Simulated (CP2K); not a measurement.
# SiN2H5O (SMILES N[Si](N)O): AM1

What is the energy change on altering one bond length of SiN2H5O at AM1? 

The results are computed with CP2K 2026.2.

3 further runs of the same task are left out: 3 set aside as unsound or not needed.

**1. Starting point**

SiN2H5O has 9 atoms, charge 0, and is taken as a doublet. As SMILES, `N[Si](N)O`. The coordinates come from a GFN2-xTB relaxation. This is one conformer, not always the lowest.

Bond lengths: N1–Si2 1.735 Å, Si2–N3 1.740 Å, Si2–O4 1.642 Å, N1–H5 1.007 Å, N1–H6 1.015 Å, N3–H7 1.007 Å, N3–H8 1.008 Å, O4–H9 0.953 Å. Angles: N1–Si2–N3 115.0°, N1–Si2–O4 107.6°, N3–Si2–O4 101.7°, Si2–N1–H5 117.5°, Si2–N1–H6 115.7°, Si2–N3–H7 118.9°, Si2–N3–H8 115.7°, Si2–O4–H9 118.1°, H5–N1–H6 108.9°, H7–N3–H8 110.0°.

**2. Energy and forces at AM1**

Contents of molecule.xyz:

```xyz
9

N      0.554040     1.109520    -0.950600
Si     0.506100     0.003830     0.385220
N     -0.290190    -1.509400     0.060990
O     -0.469910     0.655200     1.533870
H      1.189300     0.901500    -1.703230
H     -0.345790     1.366910    -1.342200
H      0.229350    -2.247590    -0.385320
H     -0.841700    -1.884450     0.816820
H     -0.531190     1.604480     1.584450
```

Contents of calc.inp:

```
&global
 project calc
 run_type ENERGY_FORCE
 print_level MEDIUM
&end global
&force_eval
 method QUICKSTEP
 &dft
  charge 0
  multiplicity 2
  uks T
  &qs
   method AM1
   eps_default 1.0E-10
   &se
    &coulomb
     cutoff [angstrom] 50
     rc_range [angstrom] 0
    &end coulomb
    &exchange
     cutoff [angstrom] 50
     rc_range [angstrom] 0
    &end exchange
   &end se
  &end qs
  &poisson
   periodic NONE
   poisson_solver ANALYTIC
  &end poisson
  &scf
   scf_guess ATOMIC
   eps_scf 1.0E-07
   max_scf 80
   added_mos 4
   &diagonalization
    algorithm STANDARD
   &end diagonalization
   &mixing
    method DIRECT_P_MIXING
    alpha 0.4
   &end mixing
  &end scf
  &print
   &moments
    periodic F
    reference COM
    max_moment 1
   &end moments
   &mo ON
    energies T
    occupation_numbers T
    ndigits 6
    &each
     qs_scf 0
    &end each
    add_last NUMERIC
   &end mo
   &hirshfeld OFF
   &end hirshfeld
  &end print
 &end dft
 &subsys
  &cell
   abc [angstrom] 18 19.9 19.3
   periodic NONE
  &end cell
  &topology
   coord_file_name molecule.xyz
   coord_file_format XYZ
   &center_coordinates
   &end center_coordinates
  &end topology
 &end subsys
 &print
  &forces ON
  &end forces
 &end print
&end force_eval
```

Run with:

```console
$ OMP_NUM_THREADS=1 cp2k.psmp -i calc.inp -o calc.out
```

Output:

```text
CP2K| version string:                                       CP2K version 2026.2
[...]
 GLOBAL| Method name                                                        CP2K
[...]
 GLOBAL| Run type                                                   ENERGY_FORCE
[...]
                             - Atoms:                                          9
[...]
                             - Spherical basis functions:                     21
[...]
 Number of electrons:                                                         13
[...]
     1 P_Mix/Diag. 0.40E+00    0.0     0.40340075       -26.5299636908 -2.65E+01
[...]
    24 DIIS/Diag.  0.78E-07    0.0     0.00000009       -32.6825937326 -3.48E-13
  *** SCF run converged in    24 steps ***
  Core-core repulsion energy [eV]:                           1536.99724431295908
  Core Hamiltonian energy [eV]:                             -1486.51431432900472
  Two-electron integral energy [eV]:                        -1879.64306694095262
  Electronic energy [eV]:                                   -2426.33584779948114
  Total energy [eV]:                                         -889.33860348652183
  Atomic reference energy [eV]:                               885.27890904786545
  Heat of formation [kcal/mol]:                               -93.61878520293072
[...]
 SE_DIPOLE| Moment [Debye]         -1.29119094       0.52457439       0.64786169
 SE_DIPOLE| Derivative [a.u.]       0.00000000       0.00000000       0.00000000
 ENERGY| Total FORCE_EVAL ( QS ) energy [hartree]            -32.682593732631794
 FORCES| Atomic forces [hartree/bohr]
 FORCES|   Atom     x               y               z               |f|
 FORCES|      1 -8.71763911E-03 -2.55634243E-02 -1.42941081E-02   3.05582627E-02
 FORCES|      2  3.24244335E-02 -3.53631689E-02 -7.54770891E-02   8.94353878E-02
 FORCES|      3  2.48146012E-02 -8.01010157E-03  1.35032044E-02   2.93643098E-02
 FORCES|      4 -4.68131745E-02  4.36236346E-02  6.94254526E-02   9.44160383E-02
 FORCES|      5 -6.53090087E-03  1.10419970E-02  1.02772731E-02   1.64377829E-02
 FORCES|      6  1.82012565E-02  2.10219707E-03  6.83127618E-03   1.95543167E-02
 FORCES|      7 -1.30423724E-02  1.01806260E-02  3.33195183E-03   1.68775154E-02
 FORCES|      8  2.24481548E-03  3.83234021E-03 -1.53359708E-02   1.59661526E-02
 FORCES|      9 -2.58101974E-03 -1.84410025E-03  1.73800987E-03   3.61704948E-03
 FORCES| Sum     2.77555756E-17 -4.30211422E-16 -4.71844785E-16
 FORCES| Total atomic force                                       6.39132022E-16
[...]
```

Wall time 0.46 s (1 thread of Arm Neoverse N1, shared host); peak memory 0.14 GiB.

**3. The distorted shape**

Contents of molecule.xyz:

```xyz
9

N      0.884928     1.334538    -1.404074
Si     0.836988     0.228848    -0.068254
N      0.040698    -1.284382    -0.392484
O     -0.139022     0.880218     1.080396
H      1.520188     1.126518    -2.156704
H     -0.014902     1.591928    -1.795674
H      0.560238    -2.022572    -0.838794
H     -0.841700    -1.884450     0.816820
H     -0.200302     1.829498     1.130976
```

Contents of molecule.inp:

```
&GLOBAL
   PROJECT_NAME molecule
   RUN_TYPE ENERGY_FORCE
   PRINT_LEVEL MEDIUM
&END
&FORCE_EVAL
   METHOD QS
   &DFT
      CHARGE 0
      MULTIPLICITY 2
      UNRESTRICTED_KOHN_SHAM T
      ! Quickstep
      &QS
         METHOD AM1
         EPS_DEFAULT 1.0E-10
         &SE
            &COULOMB
               CUTOFF [angstrom] 50
               RC_RANGE [angstrom] 0
            &END
            &EXCHANGE
               CUTOFF [angstrom] 50
               RC_RANGE [angstrom] 0
            &END
         &END
      &END
      ! isolated system
      &POISSON
         PERIODIC NONE
         POISSON_SOLVER ANALYTIC
      &END
      ! self-consistent field
      &SCF
         SCF_GUESS ATOMIC
         EPS_SCF 1.0E-07
         MAX_SCF 80
         ADDED_MOS 4
         &DIAGONALIZATION
            ALGORITHM STANDARD
         &END
         &MIXING
            METHOD DIRECT_P_MIXING
            ALPHA 0.4
         &END
      &END
      &PRINT
         &MOMENTS
            PERIODIC F
            REFERENCE COM
            MAX_MOMENT 1
         &END
         &MO ON
            ENERGIES T
            OCCUPATION_NUMBERS T
            NDIGITS 6
            &EACH
               QS_SCF 0
            &END
            ADD_LAST NUMERIC
         &END
         &HIRSHFELD OFF
         &END
      &END
   &END
   &SUBSYS
      ! vacuum box
      &CELL
         ABC [angstrom] 18.4 19.9 19.3
         PERIODIC NONE
      &END
      &TOPOLOGY
         COORD_FILE_NAME molecule.xyz
         COORD_FILE_FORMAT XYZ
         &CENTER_COORDINATES
         &END
      &END
   &END
   ! extra output
   &PRINT
      &FORCES ON
      &END
   &END
&END
```

Run with:

```console
$ OMP_NUM_THREADS=1 cp2k.psmp molecule.inp > molecule.out
```

Output:

```text
CP2K| version string:                                       CP2K version 2026.2
[...]
 GLOBAL| Method name                                                        CP2K
[...]
 GLOBAL| Run type                                                   ENERGY_FORCE
[...]
                             - Atoms:                                          9
[...]
                             - Spherical basis functions:                     21
[...]
 Number of electrons:                                                         13
[...]
     1 P_Mix/Diag. 0.40E+00    0.0     0.40335946       -26.7090746675 -2.67E+01
[...]
    43 DIIS/Diag.  0.11E-06    0.0     0.00000006       -32.5592732464 -8.53E-14
  *** SCF run converged in    43 steps ***
  Core-core repulsion energy [eV]:                           1511.42987490177893
  Core Hamiltonian energy [eV]:                             -1480.45914899976219
  Two-electron integral energy [eV]:                        -1833.90721660250688
  Electronic energy [eV]:                                   -2397.41275730101552
  Total energy [eV]:                                         -885.98288239923659
  Atomic reference energy [eV]:                               885.27890904786545
  Heat of formation [kcal/mol]:                               -16.23401242789415
[...]
 SE_DIPOLE| Moment [Debye]         -0.87093202       0.87702650       0.25501865
 SE_DIPOLE| Derivative [a.u.]       0.00000000       0.00000000       0.00000000
 ENERGY| Total FORCE_EVAL ( QS ) energy [hartree]            -32.559273246434678
 FORCES| Atomic forces [hartree/bohr]
 FORCES|   Atom     x               y               z               |f|
 FORCES|      1 -9.43163716E-03 -2.51644942E-02 -1.44609834E-02   3.05176603E-02
 FORCES|      2  2.63964074E-02 -4.68080449E-02 -6.92586811E-02   8.76614413E-02
 FORCES|      3 -2.77511270E-02 -3.74096876E-02  7.00057140E-02   8.40857287E-02
 FORCES|      4 -4.73387503E-02  4.41871260E-02  7.04684469E-02   9.57040302E-02
 FORCES|      5 -6.60149871E-03  1.08523096E-02  1.02490839E-02   1.63216460E-02
 FORCES|      6  1.82829623E-02  2.26530772E-03  6.75035983E-03   1.96205425E-02
 FORCES|      7 -2.06287177E-02  8.45632005E-03  1.64275538E-02   2.76932820E-02
 FORCES|      8  6.98557645E-02  4.56250386E-02 -9.16385490E-02   1.23931819E-01
 FORCES|      9 -2.78340324E-03 -2.00387520E-03  1.45705495E-03   3.72637338E-03
 FORCES| Sum    -1.94289029E-16 -5.20417043E-16  4.71844785E-16
 FORCES| Total atomic force                                       7.28848151E-16
[...]
```

It took 0.52 s on 1 thread of Arm Neoverse N1, shared host; peak memory 0.14 GiB.

**4. Outcome**

Level: AM1.

| quantity | value |
| --- | --- |
| first shape: total energy | -32.68259 Eh |
| first shape: dipole moment | 1.54 D |
| first shape: HOMO energy (highest over α and β) | -7.63 eV |
| first shape: LUMO energy (lowest over α and β) | 0.29 eV |
| first shape: heat of formation at this unrelaxed shape | -93.6 kcal/mol |
| first shape: largest force on an atom | 4.855 eV/Å |
| distorted shape: total energy | -32.55927 Eh |
| distorted shape: dipole moment | 1.26 D |
| distorted shape: HOMO energy (highest over α and β) | -7.43 eV |
| distorted shape: LUMO energy (lowest over α and β) | 0.44 eV |
| distorted shape: heat of formation at this unrelaxed shape | -16.2 kcal/mol |
| distorted shape: largest force on an atom | 6.373 eV/Å |
| energy change with the N3–H8 bond stretched from 1.008 to 1.613 Å | 3.356 eV |

What this shows: With the N3–H8 bond stretched from 1.008 to 1.613 Å the energy rises by 3.36 eV (324 kJ/mol). The first shape isn't relaxed at this level, so the change isn't measured from a minimum. The largest force (first shape) is 4.86 eV/Å: the shape isn't a stationary point for this species at this level.
